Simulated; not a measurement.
# Cr2Hg: one candidate structure, part 3 of 4

Aim: relax Cr2Hg from this start, AlB2 type (P6/mmm, No. 191), and see where it ends.

DFT PBE, scalar-relativistic, plane waves, PAW. Earlier steps stand in the parts before.

## (4) Coarse relaxation

input.yaml reads:

```yaml
crystal:
  lattice:
    - [4.1871203828, 0.0, 0.0]
    - [-2.0935601914, 3.6261526202, 0.0]
    - [0.0, 0.0, 2.8991987973]
  atoms:
    - { symbol: Cr, position: [0.3333333333, 0.6666666667, 0.5] }
    - { symbol: Cr, position: [0.6666666667, 0.3333333333, 0.5] }
    - { symbol: Hg, position: [0.0, 0.0, 0.0] }
basis:
  ecutwfc: 420
kpoints:
  mp_grid: { grid: [6, 6, 6] }
hamiltonian:
  xc: pbe
scf:
  occupations: { method: gaussian, width: 0.1 }
  lower_state_search: "off"
output:
  forces: true
  stress: true
  eigenvalues: true
relax:
  adjacent_minimum: "off"
  f_tol: 0.04
  max_steps: 70
  cell: { stress_tol: 0.4 }
```

Run with:

```sh
> dft run input.yaml --threads 1 --pin off --max-ram 2560MiB --backend cpu --events-out ev --progress --plain --runs-dir out
```

The log of the run:

```text
Warning: RAYON_NUM_THREADS=1 ignored (pool sized by the plan → 1); use --threads N
Engine: dft, aarch64-unknown-linux-gnu
Pseudopotentials: kind: paw
Pseudopotential: Cr, paw, valence charge 14, recommended cutoff 420 eV (normal), Cr.paw
Pseudopotential: Hg, paw, valence charge 20, recommended cutoff 420 eV (normal), Hg.paw
Functional definition: PBE
  parameter kappa = 0.804
  parameter beta = 0.06672455060314922
  exchange = pbe_x(kappa = kappa, mu = beta*pi^2/3)
  correlation = pbe_c(beta = beta)
Crystal: 3 atoms, lattice volume = 44.019 Å³
Basis set: ecut = 420 eV, 831 PW (Γ), exchange–correlation on 60×60×40 points (8 copies of the dense FFT grid, shifted against one another)
Bands: 29, of which v1, the nominal top of the filled ones, is band 24 counted from 1 (23 counted from 0)
Symmetry: 24 space group operations
Space group: P6/mmm (ITA 191), of the structure as read, at distance tolerance 3.5e-5 Å
k-points: 28 of 216
Non-local potential: Cr, projectors of the file, l = 0: 3, l = 1: 2, l = 2: 3, l = 3: 1
Non-local potential: Hg, projectors of the file, l = 0: 3, l = 1: 2, l = 2: 2, l = 3: 1
PAW form: soft (Blöchl's): semilocal exchange-correlation on the pseudo side does not see the compensation charge
PAW one-centre angular grid: Cr, 590 points (default); XC on 64 Gauss nodes
PAW one-centre angular grid: Hg, 590 points (default); XC on 64 Gauss nodes
Initial density: superposition of atomic densities (neutral atoms: chi_scale 0, normalization atom), corrected by the library's trained network
Initial wavefunctions: pseudopotential atomic-orbital guess
Functional: x = pbe(κ = 0.804, μ = 0.2195149727645171), c = pbe(β = 0.06672455060314922)
SCF iter   1: F=—  HF=-20566.674825 eV  |F-HF|=—  |Δ(HF+E_count)|=         —  Δρ=8.66e-3  dr2=2.04e-2  ethr=1.77e-3  ⟨swp⟩=4.1  Hψ=2598  notcnv=0
preconditioner: auto → none  [metal: Δε(μ)=0.032 eV  Ē_g=5.799 eV  σ=0.100 eV  W_gap=0.18  n_scr=8 (ndim 8)  ℏωp=27.4 eV  f_vac=0.000  D(μ)=5.62/eV (n_scr^D=82)  sad-step TF]
SCF iter   2: F=—  HF=-20566.672204 eV  |F-HF|=—  |Δ(HF+E_count)|=   2.62e-3  Δρ=4.23e-3  dr2=5.61e-3  ethr=4.26e-5  ⟨swp⟩=1.0  Hψ=1037  notcnv=0
SCF iter   3: F=—  HF=-20566.671570 eV  |F-HF|=—  |Δ(HF+E_count)|=   6.34e-4  Δρ=6.97e-4  dr2=1.21e-4  ethr=1.17e-5  ⟨swp⟩=2.0  Hψ=1071  notcnv=0  defer=1
SCF iter   4: F=—  HF=-20566.671571 eV  |F-HF|=—  |Δ(HF+E_count)|=   1.05e-6  Δρ=2.61e-4  dr2=2.69e-5  ethr=2.53e-7  ⟨swp⟩=2.0  Hψ=1384  notcnv=0
SCF iter   5: F=—  HF=-20566.671627 eV  |F-HF|=—  |Δ(HF+E_count)|=   5.56e-5  Δρ=4.40e-5  dr2=4.73e-7  ethr=5.61e-8  ⟨swp⟩=2.2  Hψ=1354  notcnv=0
SCF iter   6: F=-20566.671627 eV  HF=-20566.671627 eV  |F-HF|=1.30e-8  |Δ(HF+E_count)|=   1.13e-7  Δρ=1.07e-5  dr2=3.69e-8  ethr=2.08e-10  ⟨swp⟩=5.7  Hψ=3104  notcnv=0
SCF 1 converged in 6 iterations: F = -20566.671627 eV  dr2 = 3.69e-8
relax step   1: F+E_penalty+E_count = -20566.67162669 eV  Δ(F+E_penalty+E_count) = +0.000e0 eV  max|allowed force component| = 1.480e-16 eV/Å  Δτ_max = 0.0000 Å  P = -0.087 GPa  Ω = 44.019 Å³  (6 SCF iters, dr2 threshold 1.00e-7 eV, accepted)
Crystal: 3 atoms, lattice volume = 43.229 Å³
Basis set: ecut = 420 eV, 843 PW (Γ), exchange–correlation on 60×60×40 points (8 copies of the dense FFT grid, shifted against one another)
Initial density: handed on by an earlier stage of this run
Initial wavefunctions: those handed on with the density
iter 1 solved again at ethr=2.65e-5 eV; its pass at ethr=3.10e-3 eV (dr2=1.27e-2 eV) is discarded
SCF iter   1: F=—  HF=-20566.706539 eV  |F-HF|=—  |Δ(HF+E_count)|=         —  Δρ=6.39e-3  dr2=1.27e-2  ethr=2.65e-5  ⟨swp⟩=1.0  Hψ=3728  notcnv=0
preconditioner: auto → none  [metal: Δε(μ)=0.018 eV  Ē_g=5.895 eV  σ=0.100 eV  W_gap=0.10  n_scr=8 (ndim 8)  ℏωp=27.7 eV  f_vac=0.000  D(μ)=5.67/eV (n_scr^D=82)]
SCF iter   2: F=—  HF=-20566.703856 eV  |F-HF|=—  |Δ(HF+E_count)|=   2.68e-3  Δρ=2.67e-3  dr2=9.36e-4  ethr=2.64e-5  ⟨swp⟩=2.0  Hψ=1139  notcnv=0
SCF iter   3: F=—  HF=-20566.703949 eV  |F-HF|=—  |Δ(HF+E_count)|=   9.32e-5  Δρ=9.88e-4  dr2=1.61e-4  ethr=1.95e-6  ⟨swp⟩=2.0  Hψ=1144  notcnv=0
SCF iter   4: F=—  HF=-20566.703990 eV  |F-HF|=—  |Δ(HF+E_count)|=   4.05e-5  Δρ=1.57e-4  dr2=2.90e-6  ethr=3.36e-7  ⟨swp⟩=2.0  Hψ=1137  notcnv=0
iter 5 did not close the SCF: its close was put off for the readings that it lacked (scf_convergence_deferred on its scf_iter line)
SCF iter   5: F=-20566.703991 eV  HF=-20566.703991 eV  |F-HF|=5.72e-8  |Δ(HF+E_count)|=   1.05e-6  Δρ=2.80e-5  dr2=1.71e-7  ethr=6.05e-9  ⟨swp⟩=2.4  Hψ=1365  notcnv=0
SCF iter   6: F=-20566.703991 eV  HF=-20566.703991 eV  |F-HF|=9.56e-9  |Δ(HF+E_count)|=   1.24e-8  Δρ=6.88e-6  dr2=1.42e-8  ethr=3.56e-10  ⟨swp⟩=2.1  Hψ=2739  notcnv=0
SCF 2 converged in 6 iterations: F = -20566.703991 eV  dr2 = 1.42e-8
relax step   2: F+E_penalty+E_count = -20566.70399062 eV  Δ(F+E_penalty+E_count) = -3.236e-2 eV  max|allowed force component| = 3.269e-16 eV/Å  Δτ_max = 0.0000 Å  P = +2.463 GPa  Ω = 43.229 Å³  energy of the carried Pulay correction = +2.848e-4 eV  (6 SCF iters, dr2 threshold 3.00e-7 eV, accepted)
Crystal: 3 atoms, lattice volume = 43.858 Å³
Basis set: ecut = 420 eV, 891 PW (Γ), exchange–correlation on 60×60×40 points (8 copies of the dense FFT grid, shifted against one another)
iter 1 solved again at ethr=2.50e-5 eV; its pass at ethr=3.10e-3 eV (dr2=1.20e-2 eV) is discarded
SCF iter   1: F=—  HF=-20566.709421 eV  |F-HF|=—  |Δ(HF+E_count)|=         —  Δρ=6.40e-3  dr2=1.20e-2  ethr=2.50e-5  ⟨swp⟩=1.9  Hψ=3775  notcnv=0
preconditioner: auto → none  [metal: Δε(μ)=0.028 eV  Ē_g=5.854 eV  σ=0.100 eV  W_gap=0.16  n_scr=8 (ndim 8)  ℏωp=27.5 eV  f_vac=0.000  D(μ)=6.12/eV (n_scr^D=106)]
SCF iter   2: F=—  HF=-20566.707621 eV  |F-HF|=—  |Δ(HF+E_count)|=   1.80e-3  Δρ=2.66e-3  dr2=1.07e-3  ethr=2.49e-5  ⟨swp⟩=2.0  Hψ=1126  notcnv=0
SCF iter   3: F=—  HF=-20566.707811 eV  |F-HF|=—  |Δ(HF+E_count)|=   1.91e-4  Δρ=9.36e-4  dr2=2.03e-4  ethr=2.22e-6  ⟨swp⟩=2.4  Hψ=1285  notcnv=0
SCF iter   4: F=—  HF=-20566.707832 eV  |F-HF|=—  |Δ(HF+E_count)|=   2.11e-5  Δρ=1.53e-4  dr2=2.62e-6  ethr=4.23e-7  ⟨swp⟩=2.0  Hψ=1088  notcnv=0
SCF iter   5: F=—  HF=-20566.707835 eV  |F-HF|=—  |Δ(HF+E_count)|=   2.67e-6  Δρ=5.08e-5  dr2=6.82e-7  ethr=5.46e-9  ⟨swp⟩=2.0  Hψ=1472  notcnv=0
SCF iter   6: F=-20566.707835 eV  HF=-20566.707835 eV  |F-HF|=4.42e-9  |Δ(HF+E_count)|=   5.70e-8  Δρ=6.81e-6  dr2=1.02e-8  ethr=6.25e-10  ⟨swp⟩=5.2  Hψ=3482  notcnv=0
SCF 3 converged in 6 iterations: F = -20566.707835 eV  dr2 = 1.02e-8
relax step   3: F+E_penalty+E_count = -20566.70783490 eV  Δ(F+E_penalty+E_count) = -3.844e-3 eV  max|allowed force component| = 1.480e-16 eV/Å  Δτ_max = 0.0000 Å  P = -0.396 GPa  Ω = 43.858 Å³  energy of the carried Pulay correction = +1.827e-5 eV  (6 SCF iters, dr2 threshold 3.00e-7 eV, accepted)
Crystal: 3 atoms, lattice volume = 43.888 Å³
Basis set: ecut = 420 eV, 879 PW (Γ), exchange–correlation on 60×60×40 points (8 copies of the dense FFT grid, shifted against one another)
iter 1 solved again at ethr=4.67e-6 eV; its pass at ethr=3.10e-3 eV (dr2=2.24e-3 eV) is discarded
SCF iter   1: F=—  HF=-20566.715862 eV  |F-HF|=—  |Δ(HF+E_count)|=         —  Δρ=2.88e-3  dr2=2.24e-3  ethr=4.67e-6  ⟨swp⟩=1.4  Hψ=4215  notcnv=0
preconditioner: auto → none  [metal: Δε(μ)=0.025 eV  Ē_g=5.814 eV  σ=0.100 eV  W_gap=0.14  n_scr=8 (ndim 8)  ℏωp=27.5 eV  f_vac=0.000  D(μ)=5.66/eV (n_scr^D=70)]
SCF iter   2: F=—  HF=-20566.715524 eV  |F-HF|=—  |Δ(HF+E_count)|=   3.38e-4  Δρ=1.26e-3  dr2=2.41e-4  ethr=4.66e-6  ⟨swp⟩=2.0  Hψ=1044  notcnv=0
SCF iter   3: F=—  HF=-20566.715602 eV  |F-HF|=—  |Δ(HF+E_count)|=   7.79e-5  Δρ=3.70e-4  dr2=3.25e-5  ethr=5.03e-7  ⟨swp⟩=2.3  Hψ=1209  notcnv=0
SCF iter   4: F=—  HF=-20566.715605 eV  |F-HF|=—  |Δ(HF+E_count)|=   2.63e-6  Δρ=8.72e-5  dr2=9.89e-7  ethr=6.76e-8  ⟨swp⟩=2.1  Hψ=1076  notcnv=0
iter 5 did not close the SCF: its close was put off for the readings that it lacked (scf_convergence_deferred on its scf_iter line)
SCF iter   5: F=-20566.715606 eV  HF=-20566.715606 eV  |F-HF|=1.04e-8  |Δ(HF+E_count)|=   7.85e-7  Δρ=1.65e-5  dr2=4.44e-8  ethr=2.06e-9  ⟨swp⟩=2.4  Hψ=1463  notcnv=0
SCF iter   6: F=-20566.715606 eV  HF=-20566.715606 eV  |F-HF|=2.87e-10  |Δ(HF+E_count)|=   2.16e-8  Δρ=3.00e-6  dr2=1.44e-9  ethr=9.26e-11  ⟨swp⟩=2.0  Hψ=2521  notcnv=0
SCF 4 converged in 6 iterations: F = -20566.715606 eV  dr2 = 1.44e-9
relax step   4: F+E_penalty+E_count = -20566.71560555 eV  Δ(F+E_penalty+E_count) = -7.771e-3 eV  max|allowed force component| = 2.591e-16 eV/Å  Δτ_max = 0.0000 Å  P = -0.432 GPa  Ω = 43.888 Å³  energy of the carried Pulay correction = +1.868e-5 eV  (6 SCF iters, dr2 threshold 3.00e-7 eV, accepted)
Crystal: 3 atoms, lattice volume = 43.745 Å³
iter 1 solved again at ethr=2.29e-7 eV; its pass at ethr=3.10e-3 eV (dr2=1.10e-4 eV) is discarded
SCF iter   1: F=—  HF=-20566.715840 eV  |F-HF|=—  |Δ(HF+E_count)|=         —  Δρ=4.55e-4  dr2=1.38e-4  ethr=2.29e-7  ⟨swp⟩=2.1  Hψ=3550  notcnv=0
preconditioner: auto → none  [metal: Δε(μ)=0.023 eV  Ē_g=5.830 eV  σ=0.100 eV  W_gap=0.13  n_scr=8 (ndim 8)  ℏωp=27.5 eV  f_vac=0.000  D(μ)=5.71/eV (n_scr^D=82)]
SCF iter   2: F=—  HF=-20566.715812 eV  |F-HF|=—  |Δ(HF+E_count)|=   2.88e-5  Δρ=1.63e-4  dr2=5.28e-6  ethr=2.29e-7  ⟨swp⟩=2.0  Hψ=1118  notcnv=0
SCF iter   3: F=—  HF=-20566.715811 eV  |F-HF|=—  |Δ(HF+E_count)|=   5.29e-7  Δρ=6.36e-5  dr2=7.09e-7  ethr=1.10e-8  ⟨swp⟩=2.0  Hψ=1308  notcnv=0
iter 4 did not close the SCF: its close was put off for the readings that it lacked (scf_convergence_deferred on its scf_iter line)
SCF iter   4: F=-20566.715811 eV  HF=-20566.715811 eV  |F-HF|=2.91e-9  |Δ(HF+E_count)|=   2.26e-7  Δρ=2.58e-5  dr2=1.38e-7  ethr=1.48e-9  ⟨swp⟩=2.4  Hψ=1127  notcnv=0
iter 5 did not close the SCF: its close was put off for the readings that it lacked (scf_convergence_deferred on its scf_iter line)
SCF iter   5: F=-20566.715811 eV  HF=-20566.715811 eV  |F-HF|=4.58e-10  |Δ(HF+E_count)|=   2.17e-8  Δρ=6.83e-6  dr2=8.65e-9  ethr=2.88e-10  ⟨swp⟩=2.1  Hψ=1440  notcnv=0
SCF iter   6: F=-20566.715811 eV  HF=-20566.715811 eV  |F-HF|=1.09e-11  |Δ(HF+E_count)|=   2.03e-9  Δρ=6.65e-7  dr2=9.38e-11  ethr=1.80e-11  ⟨swp⟩=1.9  Hψ=2350  notcnv=0
SCF 5 converged in 6 iterations: F = -20566.715811 eV  dr2 = 9.38e-11
relax step   5: F+E_penalty+E_count = -20566.71581140 eV  Δ(F+E_penalty+E_count) = -2.059e-4 eV  max|allowed force component| = 2.899e-16 eV/Å  Δτ_max = 0.0000 Å  P = +0.144 GPa  Ω = 43.745 Å³  energy of the carried Pulay correction = +7.440e-5 eV  (6 SCF iters, dr2 threshold 3.00e-7 eV, accepted)
Initial wavefunctions: pseudopotential atomic-orbital guess (no wavefunctions were taken with the density)
iter 1 solved again at ethr=1.22e-8 eV; its pass at ethr=3.10e-3 eV (dr2=5.86e-6 eV) is discarded
SCF iter   1: F=—  HF=-20566.715599 eV  |F-HF|=—  |Δ(HF+E_count)|=         —  Δρ=4.95e-4  dr2=2.58e-6  ethr=1.22e-8  ⟨swp⟩=3.0  Hψ=4829  notcnv=0
preconditioner: auto → none  [metal: Δε(μ)=0.024 eV  Ē_g=5.836 eV  σ=0.100 eV  W_gap=0.13  n_scr=8 (ndim 8)  ℏωp=27.5 eV  f_vac=0.000  D(μ)=5.70/eV (n_scr^D=82)]
SCF iter   2: F=—  HF=-20566.715792 eV  |F-HF|=—  |Δ(HF+E_count)|=   1.92e-4  Δρ=2.48e-4  dr2=7.35e-7  ethr=5.39e-9  ⟨swp⟩=1.0  Hψ=820  notcnv=0
SCF iter   3: F=—  HF=-20566.715851 eV  |F-HF|=—  |Δ(HF+E_count)|=   5.88e-5  Δρ=2.65e-5  dr2=1.98e-7  ethr=1.53e-9  ⟨swp⟩=2.0  Hψ=1089  notcnv=0
iter 4 did not close the SCF: its close was put off for the readings that it lacked (scf_convergence_deferred on its scf_iter line)
SCF iter   4: F=-20566.715851 eV  HF=-20566.715851 eV  |F-HF|=1.39e-8  |Δ(HF+E_count)|=   7.36e-8  Δρ=4.44e-6  dr2=1.58e-9  ethr=4.12e-10  ⟨swp⟩=2.9  Hψ=1511  notcnv=0
iter 5 did not close the SCF: its close was put off for the readings that it lacked (scf_convergence_deferred on its scf_iter line)
SCF iter   5: F=-20566.715851 eV  HF=-20566.715851 eV  |F-HF|=8.73e-11  |Δ(HF+E_count)|=   1.44e-8  Δρ=5.08e-7  dr2=8.78e-11  ethr=3.29e-12  ⟨swp⟩=2.2  Hψ=1261  notcnv=0
SCF iter   6: F=-20566.715851 eV  HF=-20566.715851 eV  |F-HF|=7.28e-12  |Δ(HF+E_count)|=  1.46e-11  Δρ=7.85e-8  dr2=2.09e-12  ethr=1.00e-12  ⟨swp⟩=2.1  Hψ=2158  notcnv=0
SCF 6 converged in 6 iterations: F = -20566.715851 eV  dr2 = 2.09e-12
relax step   6: F+E_penalty+E_count = -20566.71585068 eV  Δ(F+E_penalty+E_count) = -3.928e-5 eV  max|allowed force component| = 2.714e-16 eV/Å  Δτ_max = 0.0000 Å  P = +0.170 GPa  Ω = 43.745 Å³  stress off target by 1.97e-1 GPa  SCF on the basis re-selected at this cell (its energy is not comparable with the rows above)  (6 SCF iters)
basis re-selected at this cell: Δ(F+E_penalty+E_count) = -3.928e-5 eV, ΔP = +0.025 GPa vs the last step (what re-selecting the basis moved, of the pressure what is left beyond the Pulay correction that the steps carried, after the strain that the cell walked since its last selection, with what the two solves' SCF thresholds leave and, on support functions, any second-order correction that the steps lacked; it is no measure of the basis error at this ecutwfc). This SCF's stress stands 1.97e-1 GPa from its target on what of the cell is left free (relax.cell.stress_tol is 4.00e-1 GPa) and its largest allowed force component is 2.71e-16 eV/Å (relax.f_tol is 4.00e-2 eV/Å): within both
SCF converged after 6 iterations
Free energy (F): -20566.715851 eV
Harris-Foulkes:  -20566.715851 eV  (|F-HF|=7.28e-12)
Internal energy: -20566.687338 eV  (E = F + TS)
E sigma→0 (E₀):  -20566.701594 eV
Entropy (-TS):   -0.028512 eV (-9.504 meV/atom)
Fermi energy:    18.875239 eV
--- Per-component energies (eV) ---
  E_band       = -622.066961
  E_kinetic    = 1291.071241
  E_local      = -4638.019348  (includes V_loc(G=0)·N_el)
  E_nonlocal   = 229.409330
  E_hartree    = 2017.172684
  E_xc         = -500.693178
  E_vxc        = -620.008893  (∫ρ·V_xc dr)
  E_paw        = -12333.730780  (= ΣΔE_a)
  E_vpaw       = -918.866432  (= ΣTr[D̂ρ^β])
  E_aug_tail   = 0.001745  (compensation charges beyond the density's cutoff)
  E_ewald      = -6631.899032
  E_smearing   = -0.028512  (= −TS)
  E_closure    = -0.000000  (closes the sum)
  Σ components = -20566.715851   (vs F -20566.715851, Δ=0.00e0)
--- Forces (eV/Å), atoms counted from 1 ---
  atom   1  Cr    -0.00000000     0.00000000     0.00000000
  atom   2  Cr    -0.00000000    -0.00000000    -0.00000000
  atom   3  Hg     0.00000000     0.00000000     0.00000000
  max |Σ_I F_I| component: 3.70e-17 eV/Å
--- Stress (GPa, compression-positive) ---
        0.197325      -0.000000       0.000000
       -0.000000       0.197325      -0.000000
        0.000000       0.000000       0.114445
  P = ⅓ Tr σ = 0.1697 GPa (1.697 kbar)
--- Band table (eV; the first three rows and the last of 28) ---
  k-point 0: bands = ["-96.8106", "-52.7370", "-52.6019", "-45.2297", "-45.2297", "-45.1876", "-24.1991", "-24.1991", "-24.0807", "-23.9863", "-23.7778", "-23.7778", "8.8125", "10.0218", "10.9554", "10.9554", "11.9511", "11.9511", "16.6426", "16.6426", "16.9388", "17.7299", "18.1316", "18.1316", "18.8962", "18.8962", "20.2360", "20.2360", "24.2881"]
  k-point 1: bands = ["-96.8094", "-52.7312", "-52.5966", "-45.2269", "-45.2269", "-45.2198", "-24.1925", "-24.1925", "-24.1365", "-24.0354", "-23.7736", "-23.7736", "9.6586", "10.3754", "10.9577", "10.9577", "11.3943", "11.3943", "17.2044", "17.2356", "17.2356", "18.0998", "18.0998", "18.3745", "18.7056", "18.7056", "19.9710", "19.9710", "24.3634"]
  k-point 2: bands = ["-96.8070", "-52.7197", "-52.5859", "-45.2839", "-45.2213", "-45.2213", "-24.2470", "-24.1792", "-24.1792", "-24.1327", "-23.7652", "-23.7652", "10.5416", "10.5416", "10.9563", "10.9563", "11.0577", "12.0539", "17.3477", "17.8969", "17.8969", "18.1269", "18.1269", "18.5592", "18.5592", "19.5231", "19.5231", "19.9278", "22.7445"]
  k-point 27: bands = ["-96.8058", "-52.6474", "-52.6474", "-45.3163", "-45.2188", "-45.2188", "-24.2407", "-24.2407", "-24.2259", "-23.9681", "-23.9681", "-23.7055", "10.1780", "10.1780", "11.3690", "11.3690", "11.7611", "15.5297", "15.9290", "16.3494", "16.3494", "17.7715", "17.7715", "19.4606", "19.5028", "20.4248", "20.4248", "20.9737", "21.8035"]
--- Relaxed structure (5 steps of the walk, 5 accepted, 1 SCFs on fresh bases) ---
  F+E_penalty+E_count = -20566.71585068 eV   max|allowed force component| = 2.714e-16 eV/Å   (the final SCF, on the basis selected at the relaxed cell)
  cell:  # Å, volume = 43.7447 Å³
    - [4.268199976706109, 1.8271158254262917e-33, 0.0]
    - [-2.1340999883530545, 3.6963696082596407, 0.0]
    - [0.0, 0.0, 2.772714582903166]
  atoms:
    - { symbol: Cr, position: [0.33333333333333326, 0.6666666666666665, 0.49999999999999994] }
    - { symbol: Cr, position: [0.6666666666666666, 0.33333333333333326, 0.49999999999999994] }
    - { symbol: Hg, position: [-4.811780222164171e-35, -2.2130089221566061e-35, 0.0] }
```

Wall time 14 s (1 thread of Arm Neoverse V1, shared host); peak memory 0.34 GiB.

Step by step:

```csv
step,energy from step 1 (eV/cell),largest force component (eV/Å),pressure (GPa),volume (Å³)
1,0.0000,0.0000,-0.09,44.02
2,-0.0324,0.0000,2.46,43.23
3,-0.0362,0.0000,-0.40,43.86
4,-0.0440,0.0000,-0.43,43.89
5,-0.0442,0.0000,0.14,43.74
6,-0.0442,0.0000,0.17,43.74
```

Step 1 is the start. Step 6 repeats the geometry before it on a plane-wave basis chosen anew for that cell, so its energy need not be comparable with the rows above.

|  | before | after | change |
| --- | --- | --- | --- |
| a (Å) | 4.187 | 4.268 | +1.9 % |
| b (Å) | 4.187 | 4.268 | +1.9 % |
| c (Å) | 2.899 | 2.773 | -4.4 % |
| volume (Å³/atom) | 14.67 | 14.58 | -0.6 % |
| shortest distance (Å) | 2.417 | 2.464 | +1.9 % |
| space group (0.01 Å) | P6/mmm | P6/mmm | same |

The run keeps the 24 symmetry operations of the start, so it could not have lowered the symmetry.

(Continued in part 4 of 4.)
